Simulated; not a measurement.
# AlIn5Sb6: the cost of one run

Method: DFT PBE, scalar-relativistic, plane waves, PAW, unless a step names another level.

1 further run of the same task is left out (set aside as unsound or not needed).

## 1. The system as given

It takes space group P-4m2 (No. 115, tetragonal). The conventional cell has a = 4.640 Å, b = 4.640 Å, c = 19.709 Å, α = 90.00°, β = 90.00°, γ = 90.00°. Al (site symmetry -4m2) is surrounded by 4 Sb at 2.74 Å. Around In (site symmetry 2mm) lie 4 Sb at 2.86 Å. In (site symmetry 2mm) is surrounded by 4 Sb at 2.86 to 2.87 Å. Around In (site symmetry -4m2) lie 4 Sb at 2.86 Å. Around Sb (site symmetry 2mm) lie 2 Al at 2.74 Å and 2 In at 2.87 Å. Sb (site symmetry 2mm) has 4 In at 2.86 Å as nearest neighbours.

Structure file:

```xyz
12
Lattice="4.6399 0.0000 0.0000 0.0000 4.6399 0.0000 0.0000 0.0000 19.7088" Properties=species:S:1:pos:R:3 pbc="T T T"
Al    0.0000    0.0000    0.0000
In    0.0000    0.0000   13.2086
In    2.3199    2.3199   16.5596
In    2.3199    2.3199    3.1492
In    0.0000    0.0000    6.5003
In    2.3199    2.3199    9.8544
Sb    2.3199    0.0000   18.2486
Sb    0.0000    2.3199    1.4602
Sb    2.3199    0.0000    4.8238
Sb    0.0000    2.3199    8.1772
Sb    2.3199    0.0000   11.5316
Sb    0.0000    2.3199   14.8850
```

It is the end of an earlier relaxation with the same method, from a generated guess; it needn't be the stable form of this composition. At a tolerance of 0.05 Å it has space group P-4m2 (No. 115); it has 35.36 Å³/atom, an uncorrected energy of -0.13 eV/atom over the elements.

## 2. Static run: bands, density of states and charges

The input, input.yaml:

```yaml
crystal:
  lattice:
    - [4.6398506799, 0.0, 0.0]
    - [0.0, 4.6398506799, 0.0]
    - [0.0, 0.0, 19.7088160986]
  atoms:
    - { symbol: Al, position: [0.0, 0.0, 0.0] }
    - { symbol: In, position: [0.0, 0.0, 0.6701850421] }
    - { symbol: In, position: [0.5, 0.5, 0.8402137059] }
    - { symbol: In, position: [0.5, 0.5, 0.1597862941] }
    - { symbol: In, position: [0.0, 0.0, 0.3298149579] }
    - { symbol: In, position: [0.5, 0.5, 0.5] }
    - { symbol: Sb, position: [0.5, 0.0, 0.9259089454] }
    - { symbol: Sb, position: [0.0, 0.5, 0.0740910546] }
    - { symbol: Sb, position: [0.5, 0.0, 0.2447551707] }
    - { symbol: Sb, position: [0.0, 0.5, 0.4149001587] }
    - { symbol: Sb, position: [0.5, 0.0, 0.5850998413] }
    - { symbol: Sb, position: [0.0, 0.5, 0.7552448293] }
basis:
  ecutwfc: 420
kpoints:
  mp_grid: { grid: [8, 8, 2] }
  band_path:
    path:
      - [[0.0, 0.0, 0.0], [0.0, 0.5, 0.0], [0.5, 0.5, 0.0], [0.0, 0.0, 0.0], [0.0, 0.0, 0.5], [0.0, 0.5, 0.5], [0.5, 0.5, 0.5], [0.0, 0.0, 0.5]]
      - [[0.0, 0.5, 0.0], [0.0, 0.5, 0.5]]
      - [[0.5, 0.5, 0.0], [0.5, 0.5, 0.5]]
    npoints: 10
hamiltonian:
  xc: pbe
scf:
  occupations: { method: gaussian, width: 0.1 }
  n_extra_bands: 30
output:
  forces: true
  stress: true
  eigenvalues: true
  populations: true
  dos: { projected: true, de: 0.02, nscf_kmesh: { grid: [10, 10, 3] } }
  bader: false
  write_density: true
  write_potential: true
  elf: true
  volumetric_format: npy
```

Command:

```
$ dft run input.yaml --threads 1 --pin off --max-ram 2560MiB --backend cpu --events-out ev --progress --plain --runs-dir out
```

**Question.** How long does this run take on 1 thread of Intel Xeon at 2.50GHz (Skylake/Cascade Lake), shared host, and how much memory does it need?

About 17 min, with a peak of 1.8 GiB.
